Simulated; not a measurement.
# Mo: a trial structure relaxed, part 3 of 4

Where does Mo go from the start given, lonsdaleite type (P6_3/mmc, No. 194)?

DFT PBEsol, scalar-relativistic, plane waves, PAW.

### Step 4. Rough relaxation on the coarse mesh

Input file input.yaml:

```yaml
crystal:
  lattice:
    - [2.8460933703, 0.0, 0.0]
    - [-1.4230466851, 2.4647891602, 0.0]
    - [0.0, 0.0, 9.10065149]
  atoms:
    - { symbol: Mo, position: [0.3333333333, 0.6666666667, 0.3823097641] }
    - { symbol: Mo, position: [0.6666666667, 0.3333333333, 0.8823097641] }
    - { symbol: Mo, position: [0.6666666667, 0.3333333333, 0.6176902359] }
    - { symbol: Mo, position: [0.3333333333, 0.6666666667, 0.1176902359] }
basis:
  ecutwfc: 420
kpoints:
  mp_grid: { grid: [9, 9, 2] }
hamiltonian:
  xc: pbesol
scf:
  occupations: { method: gaussian, width: 0.1 }
  lower_state_search: "off"
output:
  forces: true
  stress: true
  eigenvalues: true
relax:
  adjacent_minimum: "off"
  f_tol: 0.04
  max_steps: 70
  cell: { stress_tol: 0.4 }
```

The log of the run:

```text
Warning: RAYON_NUM_THREADS=1 ignored (pool sized by the plan → 1); use --threads N
Engine: dft, x86_64-unknown-linux-gnu
Pseudopotentials: kind: paw
Pseudopotential: Mo, paw, valence charge 14, recommended cutoff 420 eV (normal), Mo.paw
Functional definition: PBEsol
  exchange = pbesol_x
  correlation = pbesol_c
Crystal: 4 atoms, lattice volume = 63.841 Å³
Basis set: ecut = 420 eV, 1255 PW (Γ), exchange–correlation on 40×40×128 points (8 copies of the dense FFT grid, shifted against one another)
Bands: 34, of which v1, the nominal top of the filled ones, is band 28 counted from 1 (27 counted from 0)
Symmetry: 24 space group operations
Space group: P63/mmc (ITA 194), of the structure as read, at distance tolerance 4.0e-5 Å
k-points: 24 of 162
Non-local potential: Mo, projectors of the file, l = 0: 3, l = 1: 2, l = 2: 2, l = 3: 1
PAW form: soft (Blöchl's): semilocal exchange-correlation on the pseudo side does not see the compensation charge
PAW frozen core: Mo, regenerated for the run's functional, and the local potential with it (the file was generated under x = pbe(κ = 0.804, μ = 0.2195149727645171), c = pbe(β = 0.06672455060314922))
PAW one-centre angular grid: Mo, 590 points (default); XC on 64 Gauss nodes
Initial density: superposition of atomic densities (neutral atoms: chi_scale 0, normalization atom), corrected by the library's trained network
Initial wavefunctions: pseudopotential atomic-orbital guess
Functional: x = pbesol(κ = 0.804, μ = 0.12345679012345678), c = pbesol(β = 0.046)
SCF iter   1: F=—  HF=-19586.787370 eV  |F-HF|=—  |Δ(HF+E_count)|=         —  Δρ=6.54e-3  dr2=1.31e-2  ethr=1.77e-3  ⟨swp⟩=4.9  Hψ=2956  notcnv=0
preconditioner: auto → Kerker (q_TF=auto, 2.669 Å⁻¹)  [metal: Δε(μ)=0.057 eV  Ē_g=4.077 eV  σ=0.100 eV  W_gap=0.29  n_scr=24 (ndim 8)  ℏωp=22.8 eV  f_vac=0.000  D(μ)=7.99/eV (n_scr^D=108)]
SCF iter   2: F=—  HF=-19586.786223 eV  |F-HF|=—  |Δ(HF+E_count)|=   1.15e-3  Δρ=3.55e-3  dr2=4.15e-3  ethr=2.34e-5  ⟨swp⟩=1.7  Hψ=1100  notcnv=0
SCF iter   3: F=—  HF=-19586.785654 eV  |F-HF|=—  |Δ(HF+E_count)|=   5.69e-4  Δρ=4.98e-4  dr2=1.42e-4  ethr=7.41e-6  ⟨swp⟩=2.3  Hψ=1298  notcnv=0
SCF iter   4: F=—  HF=-19586.785624 eV  |F-HF|=—  |Δ(HF+E_count)|=   3.02e-5  Δρ=7.85e-5  dr2=2.40e-6  ethr=2.54e-7  ⟨swp⟩=2.1  Hψ=1067  notcnv=0
SCF iter   5: F=—  HF=-19586.785611 eV  |F-HF|=—  |Δ(HF+E_count)|=   1.20e-5  Δρ=1.26e-5  dr2=8.48e-8  ethr=4.29e-9  ⟨swp⟩=2.0  Hψ=1063  notcnv=0
SCF iter   6: F=-19586.785611 eV  HF=-19586.785611 eV  |F-HF|=8.29e-10  |Δ(HF+E_count)|=   1.68e-8  Δρ=2.41e-6  dr2=2.87e-9  ethr=1.51e-10  ⟨swp⟩=3.7  Hψ=2829  notcnv=0
SCF 1 converged in 6 iterations: F = -19586.785611 eV  dr2 = 2.87e-9
relax step   1: F+E_penalty+E_count = -19586.78561148 eV  Δ(F+E_penalty+E_count) = +0.000e0 eV  max|allowed force component| = 3.864e-2 eV/Å  Δτ_max = 0.0000 Å  P = +1.075 GPa  Ω = 63.841 Å³  (6 SCF iters, dr2 threshold 1.00e-7 eV, accepted)
Crystal: 4 atoms, lattice volume = 64.124 Å³
Initial density: handed on by an earlier stage of this run
Initial wavefunctions: those handed on with the density
iter 1 solved again at ethr=4.73e-6 eV; its pass at ethr=3.10e-3 eV (dr2=2.65e-3 eV) is discarded
SCF iter   1: F=—  HF=-19586.806719 eV  |F-HF|=—  |Δ(HF+E_count)|=         —  Δρ=3.08e-3  dr2=2.52e-3  ethr=4.73e-6  ⟨swp⟩=2.2  Hψ=4559  notcnv=0
preconditioner: auto → Kerker (q_TF=auto, 2.667 Å⁻¹)  [metal: Δε(μ)=0.039 eV  Ē_g=4.032 eV  σ=0.100 eV  W_gap=0.21  n_scr=24 (ndim 8)  ℏωp=22.7 eV  f_vac=0.000  D(μ)=7.91/eV (n_scr^D=108)]
SCF iter   2: F=—  HF=-19586.806352 eV  |F-HF|=—  |Δ(HF+E_count)|=   3.67e-4  Δρ=1.72e-3  dr2=8.94e-4  ethr=4.50e-6  ⟨swp⟩=1.0  Hψ=816  notcnv=0
SCF iter   3: F=—  HF=-19586.806155 eV  |F-HF|=—  |Δ(HF+E_count)|=   1.96e-4  Δρ=1.53e-4  dr2=1.26e-5  ethr=1.60e-6  ⟨swp⟩=2.4  Hψ=1120  notcnv=0
SCF iter   4: F=—  HF=-19586.806137 eV  |F-HF|=—  |Δ(HF+E_count)|=   1.85e-5  Δρ=2.70e-5  dr2=3.31e-7  ethr=2.25e-8  ⟨swp⟩=2.5  Hψ=1322  notcnv=0
iter 5 did not close the SCF: its close was put off for the readings that it lacked (scf_convergence_deferred on its scf_iter line)
SCF iter   5: F=-19586.806137 eV  HF=-19586.806137 eV  |F-HF|=3.79e-9  |Δ(HF+E_count)|=   3.60e-8  Δρ=4.08e-6  dr2=9.99e-9  ethr=5.91e-10  ⟨swp⟩=2.0  Hψ=1128  notcnv=0
SCF iter   6: F=-19586.806137 eV  HF=-19586.806137 eV  |F-HF|=1.38e-10  |Δ(HF+E_count)|=   1.31e-9  Δρ=7.89e-7  dr2=3.75e-10  ethr=1.78e-11  ⟨swp⟩=1.9  Hψ=2225  notcnv=0
SCF 2 converged in 6 iterations: F = -19586.806137 eV  dr2 = 3.75e-10
relax step   2: F+E_penalty+E_count = -19586.80613690 eV  Δ(F+E_penalty+E_count) = -2.053e-2 eV  max|allowed force component| = 1.294e-1 eV/Å  Δτ_max = 0.0073 Å  P = -0.487 GPa  Ω = 64.124 Å³  energy of the carried Pulay correction = -6.041e-5 eV  (6 SCF iters, dr2 threshold 4.00e-7 eV, accepted)
Crystal: 4 atoms, lattice volume = 63.089 Å³
Basis set: ecut = 420 eV, 1267 PW (Γ), exchange–correlation on 40×40×128 points (8 copies of the dense FFT grid, shifted against one another)
iter 1 solved again at ethr=1.03e-5 eV; its pass at ethr=3.10e-3 eV (dr2=5.75e-3 eV) is discarded
SCF iter   1: F=—  HF=-19586.831567 eV  |F-HF|=—  |Δ(HF+E_count)|=         —  Δρ=4.14e-3  dr2=5.33e-3  ethr=1.03e-5  ⟨swp⟩=2.2  Hψ=4679  notcnv=0
preconditioner: auto → Kerker (q_TF=auto, 2.675 Å⁻¹)  [metal: Δε(μ)=0.059 eV  Ē_g=4.076 eV  σ=0.100 eV  W_gap=0.30  n_scr=12 (ndim 8)  ℏωp=22.9 eV  f_vac=0.000  D(μ)=5.76/eV (n_scr^D=66)]
SCF iter   2: F=—  HF=-19586.830713 eV  |F-HF|=—  |Δ(HF+E_count)|=   8.54e-4  Δρ=2.35e-3  dr2=1.91e-3  ethr=9.52e-6  ⟨swp⟩=1.0  Hψ=816  notcnv=0
SCF iter   3: F=—  HF=-19586.830226 eV  |F-HF|=—  |Δ(HF+E_count)|=   4.88e-4  Δρ=2.19e-4  dr2=2.62e-5  ethr=3.42e-6  ⟨swp⟩=2.5  Hψ=1190  notcnv=0
SCF iter   4: F=—  HF=-19586.830209 eV  |F-HF|=—  |Δ(HF+E_count)|=   1.71e-5  Δρ=3.24e-5  dr2=8.17e-7  ethr=4.68e-8  ⟨swp⟩=2.1  Hψ=1140  notcnv=0
iter 5 did not close the SCF: its close was put off for the readings that it lacked (scf_convergence_deferred on its scf_iter line)
SCF iter   5: F=-19586.830208 eV  HF=-19586.830208 eV  |F-HF|=1.23e-8  |Δ(HF+E_count)|=   1.38e-7  Δρ=5.77e-6  dr2=2.37e-8  ethr=1.46e-9  ⟨swp⟩=2.0  Hψ=1099  notcnv=0
SCF iter   6: F=-19586.830208 eV  HF=-19586.830208 eV  |F-HF|=4.87e-10  |Δ(HF+E_count)|=   4.51e-9  Δρ=1.24e-6  dr2=9.83e-10  ethr=4.23e-11  ⟨swp⟩=2.2  Hψ=2325  notcnv=0
SCF 3 converged in 6 iterations: F = -19586.830208 eV  dr2 = 9.83e-10
relax step   3: F+E_penalty+E_count = -19586.83020841 eV  Δ(F+E_penalty+E_count) = -2.407e-2 eV  max|allowed force component| = 1.136e-1 eV/Å  Δτ_max = 0.0139 Å  P = +2.117 GPa  Ω = 63.089 Å³  energy of the carried Pulay correction = +6.273e-5 eV  (6 SCF iters, dr2 threshold 4.00e-7 eV, accepted)
[... from here on, the SCF cycles and remarks between the steps are left out ...]
relax step   4: F+E_penalty+E_count = -19586.83489088 eV  Δ(F+E_penalty+E_count) = -4.682e-3 eV  max|allowed force component| = 1.469e-1 eV/Å  Δτ_max = 0.0017 Å  P = -0.797 GPa  Ω = 63.832 Å³  energy of the carried Pulay correction = -5.764e-5 eV  (6 SCF iters, dr2 threshold 4.00e-7 eV, accepted)
relax step   5: F+E_penalty+E_count = -19586.84058356 eV  Δ(F+E_penalty+E_count) = -5.693e-3 eV  max|allowed force component| = 8.282e-2 eV/Å  Δτ_max = 0.0008 Å  P = -0.381 GPa  Ω = 63.715 Å³  energy of the carried Pulay correction = -4.896e-5 eV  (6 SCF iters, dr2 threshold 4.00e-7 eV, accepted)
relax step   6: F+E_penalty+E_count = -19586.86823968 eV  Δ(F+E_penalty+E_count) = -2.766e-2 eV  max|allowed force component| = 4.280e-2 eV/Å  Δτ_max = 0.0049 Å  P = -0.607 GPa  Ω = 63.759 Å³  energy of the carried Pulay correction = -8.298e-5 eV  (6 SCF iters, dr2 threshold 4.00e-7 eV, accepted)
relax step   7: F+E_penalty+E_count = -19586.86265216 eV  Δ(F+E_penalty+E_count) = +5.588e-3 eV  max|allowed force component| = 3.043e-1 eV/Å  Δτ_max = 0.0142 Å  P = +1.733 GPa  Ω = 63.588 Å³  energy of the carried Pulay correction = -1.457e-4 eV  (7 SCF iters, dr2 threshold 4.00e-7 eV, rejected (line search))
relax step   8: F+E_penalty+E_count = -19586.88894917 eV  Δ(F+E_penalty+E_count) = -2.071e-2 eV  max|allowed force component| = 1.451e-1 eV/Å  Δτ_max = 0.0055 Å  P = -0.382 GPa  Ω = 63.874 Å³  energy of the carried Pulay correction = -1.428e-4 eV  (7 SCF iters, accepted)
relax step   9: F+E_penalty+E_count = -19586.89145250 eV  Δ(F+E_penalty+E_count) = -2.503e-3 eV  max|allowed force component| = 4.820e-2 eV/Å  Δτ_max = 0.0058 Å  P = +0.000 GPa  Ω = 63.773 Å³  energy of the carried Pulay correction = -1.344e-4 eV  (6 SCF iters, dr2 threshold 4.00e-7 eV, accepted)
relax step  10: F+E_penalty+E_count = -19586.89200667 eV  Δ(F+E_penalty+E_count) = -5.542e-4 eV  max|allowed force component| = 1.879e-3 eV/Å  Δτ_max = 0.0026 Å  P = -0.017 GPa  Ω = 63.744 Å³  energy of the carried Pulay correction = -1.240e-4 eV  (6 SCF iters, dr2 threshold 4.00e-7 eV, accepted)
Basis set: ecut = 420 eV, 1239 PW (Γ), exchange–correlation on 40×40×144 points (8 copies of the dense FFT grid, shifted against one another)
Initial wavefunctions: pseudopotential atomic-orbital guess (no wavefunctions were taken with the density)
iter 1 solved again at ethr=6.09e-9 eV; its pass at ethr=3.10e-3 eV (dr2=3.41e-6 eV) is discarded
SCF iter   1: F=—  HF=-19586.892302 eV  |F-HF|=—  |Δ(HF+E_count)|=         —  Δρ=1.90e-4  dr2=1.66e-6  ethr=6.09e-9  ⟨swp⟩=3.6  Hψ=5510  notcnv=0
preconditioner: auto → Kerker (q_TF=auto, 2.670 Å⁻¹)  [metal: Δε(μ)=0.029 eV  Ē_g=3.985 eV  σ=0.100 eV  W_gap=0.16  n_scr=14 (ndim 8)  ℏωp=22.8 eV  f_vac=0.000  D(μ)=6.78/eV (n_scr^D=78)]
SCF iter   2: F=—  HF=-19586.892309 eV  |F-HF|=—  |Δ(HF+E_count)|=   7.30e-6  Δρ=9.73e-5  dr2=4.22e-7  ethr=2.97e-9  ⟨swp⟩=1.0  Hψ=816  notcnv=0
iter 3 did not close the SCF: its close was put off for the readings that it lacked (scf_convergence_deferred on its scf_iter line)
SCF iter   3: F=-19586.892310 eV  HF=-19586.892310 eV  |F-HF|=1.53e-9  |Δ(HF+E_count)|=   1.29e-6  Δρ=4.20e-6  dr2=1.72e-9  ethr=7.54e-10  ⟨swp⟩=2.6  Hψ=1519  notcnv=0
iter 4 did not close the SCF: its close was put off for the readings that it lacked (scf_convergence_deferred on its scf_iter line)
SCF iter   4: F=-19586.892310 eV  HF=-19586.892310 eV  |F-HF|=0.00e0  |Δ(HF+E_count)|=   1.66e-9  Δρ=3.59e-7  dr2=3.25e-11  ethr=3.08e-12  ⟨swp⟩=2.6  Hψ=1295  notcnv=0
iter 5 did not close the SCF: its close was put off for the readings that it lacked (scf_convergence_deferred on its scf_iter line)
SCF iter   5: F=-19586.892310 eV  HF=-19586.892310 eV  |F-HF|=0.00e0  |Δ(HF+E_count)|=  7.28e-12  Δρ=6.11e-8  dr2=1.54e-12  ethr=1.00e-12  ⟨swp⟩=1.0  Hψ=816  notcnv=0
iter 6 did not close the SCF: its close was put off for the readings that it lacked (scf_convergence_deferred on its scf_iter line)
SCF iter   6: F=-19586.892310 eV  HF=-19586.892310 eV  |F-HF|=0.00e0  |Δ(HF+E_count)|=    0.00e0  Δρ=6.78e-9  dr2=2.42e-14  ethr=1.00e-12  ⟨swp⟩=1.0  Hψ=816  notcnv=0
SCF iter   7: F=-19586.892310 eV  HF=-19586.892310 eV  |F-HF|=3.64e-12  |Δ(HF+E_count)|=    0.00e0  Δρ=1.41e-9  dr2=1.12e-15  ethr=1.00e-12  ⟨swp⟩=1.0  Hψ=1728  notcnv=0
SCF 11 converged in 7 iterations: F = -19586.892310 eV  dr2 = 1.12e-15
relax step  11: F+E_penalty+E_count = -19586.89231025 eV  Δ(F+E_penalty+E_count) = -3.036e-4 eV  max|allowed force component| = 1.622e-3 eV/Å  Δτ_max = 0.0000 Å  P = -0.003 GPa  Ω = 63.744 Å³  stress off target by 2.13e-1 GPa  SCF on the basis re-selected at this cell (its energy is not comparable with the rows above)  (7 SCF iters)
basis re-selected at this cell: Δ(F+E_penalty+E_count) = -3.036e-4 eV, ΔP = +0.015 GPa vs the last step (what re-selecting the basis moved, of the pressure what is left beyond the Pulay correction that the steps carried, after the strain that the cell walked since its last selection, with what the two solves' SCF thresholds leave and, on support functions, any second-order correction that the steps lacked; it is no measure of the basis error at this ecutwfc). The dense FFT grid was sized anew with the basis: this SCF ran on 20×20×72 points, the steps before it on 20×20×64, so part of this shift can come from that change (see relax.cell in the input reference). This SCF's stress stands 2.13e-1 GPa from its target on what of the cell is left free (relax.cell.stress_tol is 4.00e-1 GPa) and its largest allowed force component is 1.62e-3 eV/Å (relax.f_tol is 4.00e-2 eV/Å): within both
SCF converged after 7 iterations
Free energy (F): -19586.892310 eV
Harris-Foulkes:  -19586.892310 eV  (|F-HF|=3.64e-12)
Internal energy: -19586.858429 eV  (E = F + TS)
E sigma→0 (E₀):  -19586.875369 eV
Entropy (-TS):   -0.033882 eV (-8.470 meV/atom)
Fermi energy:    20.274057 eV
--- Per-component energies (eV) ---
  E_band       = -242.935115
  E_kinetic    = 1769.172036
  E_local      = -3287.577523  (includes V_loc(G=0)·N_el)
  E_nonlocal   = 583.982174
  E_hartree    = 1094.179174
  E_xc         = -729.306281
  E_vxc        = -913.536509  (∫ρ·V_xc dr)
  E_paw        = -12577.202845  (= ΣΔE_a)
  E_vpaw       = -583.333791  (= ΣTr[D̂ρ^β])
  E_aug_tail   = 0.000151  (compensation charges beyond the density's cutoff)
  E_ewald      = -6440.942512
  E_core_change = 0.837197  (= ΣΔE_core)
  E_smearing   = -0.033882  (= −TS)
  E_closure    = 0.000000  (closes the sum)
  Σ components = -19586.892310   (vs F -19586.892310, Δ=0.00e0)
--- Forces (eV/Å), atoms counted from 1 ---
  atom   1  Mo     0.00000000     0.00000000    -0.00162244
  atom   2  Mo    -0.00000000    -0.00000000    -0.00162244
  atom   3  Mo    -0.00000000    -0.00000000     0.00162244
  atom   4  Mo     0.00000000     0.00000000     0.00162244
  max |Σ_I F_I| component: 5.78e-19 eV/Å
--- Stress (GPa, compression-positive) ---
       -0.110582      -0.000000       0.000000
        0.000000      -0.110582       0.000000
        0.000000       0.000000       0.213442
  P = ⅓ Tr σ = -0.0026 GPa (-0.026 kbar)
--- Band table (eV; the first three rows and the last of 24) ---
  k-point 0: bands = ["-40.5401", "-40.4379", "-40.4065", "-40.3015", "-15.4018", "-14.7869", "-14.4935", "-13.8585", "-13.8585", "-13.8223", "-13.7901", "-13.7901", "-13.7699", "-13.7699", "-13.7003", "-13.7003", "13.3753", "14.7638", "15.1214", "16.0218", "17.2232", "17.5069", "19.4010", "19.4010", "19.5587", "19.6174", "19.6174", "19.8330", "19.8330", "20.1004", "20.1004", "20.7798", "21.4524", "21.4524"]
  k-point 1: bands = ["-40.5066", "-40.5066", "-40.3364", "-40.3364", "-15.1934", "-15.1934", "-14.0589", "-14.0589", "-13.8361", "-13.8361", "-13.8361", "-13.8361", "-13.7233", "-13.7233", "-13.7233", "-13.7233", "13.8989", "13.8989", "15.5895", "15.5895", "17.6155", "17.6155", "19.5085", "19.5085", "19.5085", "19.5085", "19.9484", "19.9484", "19.9484", "19.9484", "20.0214", "20.0214", "21.8009", "21.8009"]
  k-point 2: bands = ["-40.5121", "-40.4151", "-40.3790", "-40.2794", "-15.3601", "-14.7812", "-14.4632", "-14.0205", "-13.9565", "-13.9501", "-13.9008", "-13.8538", "-13.8233", "-13.8111", "-13.7990", "-13.7323", "13.8436", "15.2148", "15.5485", "16.5032", "17.2961", "17.4090", "18.8197", "19.3141", "19.4101", "19.5105", "19.5372", "19.8280", "19.8438", "19.9960", "20.2471", "20.5052", "21.2314", "21.3551"]
  k-point 23: bands = ["-40.2396", "-40.2396", "-40.1110", "-40.1110", "-14.9295", "-14.9295", "-14.8218", "-14.8218", "-14.8154", "-14.8154", "-14.6091", "-14.6091", "-14.5520", "-14.5520", "-13.9165", "-13.9165", "16.6829", "16.6829", "17.1154", "17.1154", "17.4467", "17.4467", "18.1108", "18.1108", "18.4417", "18.4417", "20.3833", "20.3833", "20.5183", "20.5183", "21.4908", "21.4908", "21.7299", "21.7299"]
--- Relaxed structure (10 steps of the walk, 9 accepted, 1 SCFs on fresh bases) ---
  F+E_penalty+E_count = -19586.89231025 eV   max|allowed force component| = 1.622e-3 eV/Å   (the final SCF, on the basis selected at the relaxed cell)
  cell:  # Å, volume = 63.7439 Å³
    - [2.73990118211045, -2.7790457331742718e-11, -2.1393129201909955e-29]
    - [-1.369950591031158, 2.3728240275805583, 1.8270559530420377e-18]
    - [1.6929599471236666e-32, 6.7459723329210565e-18, 9.804784910716618]
  atoms:
    - { symbol: Mo, position: [0.33333333333333337, 0.6666666666666667, 0.37902411197322894] }
    - { symbol: Mo, position: [0.6666666666666669, 0.33333333333333337, 0.879024111973229] }
    - { symbol: Mo, position: [0.6666666666666669, 0.33333333333333337, 0.6209758880267712] }
    - { symbol: Mo, position: [0.33333333333333337, 0.6666666666666667, 0.12097588802677106] }
```

It took 26 s on 1 thread of an x86-64 CPU, shared host; peak memory 0.49 GiB.

The steps of the relaxation:

```
step  energy from step 1 (eV/cell)  largest force component (eV/Å)  pressure (GPa)  volume (Å³)
   1                        0.0000                          0.0386            1.07        63.84
   2                       -0.0205                          0.1294           -0.49        64.12
   3                       -0.0446                          0.1136            2.12        63.09
   4                       -0.0493                          0.1469           -0.80        63.83
   5                       -0.0550                          0.0828           -0.38        63.72
   6                       -0.0826                          0.0428           -0.61        63.76
   7                       -0.0770                          0.3043            1.73        63.59
   8                       -0.1033                          0.1451           -0.38        63.87
   9                       -0.1058                          0.0482            0.00        63.77
  10                       -0.1064                          0.0019           -0.02        63.74
  11                       -0.1067                          0.0016            0.00        63.74
```

Step 1 is the start. Step 11 repeats the geometry before it on a plane-wave basis chosen anew for that cell, so its energy need not be comparable with the rows above. The walk judges its steps with a correction for the finite basis (Pulay term) that this column leaves out, so accepted steps can climb here and lower ones be refused.

|  | before | after | change |
| --- | --- | --- | --- |
| a (Å) | 2.846 | 2.740 | -3.7 % |
| b (Å) | 2.846 | 2.740 | -3.7 % |
| c (Å) | 9.101 | 9.805 | +7.7 % |
| volume (Å³/atom) | 15.96 | 15.94 | -0.2 % |
| shortest distance (Å) | 2.408 | 2.530 | +5.1 % |
| space group (0.01 Å) | P6_3/mmc | P6_3/mmc | same |

Forces and stress were held to the start's 24 operations: a distortion of lower symmetry was not tested.

(Continued in part 4 of 4.)
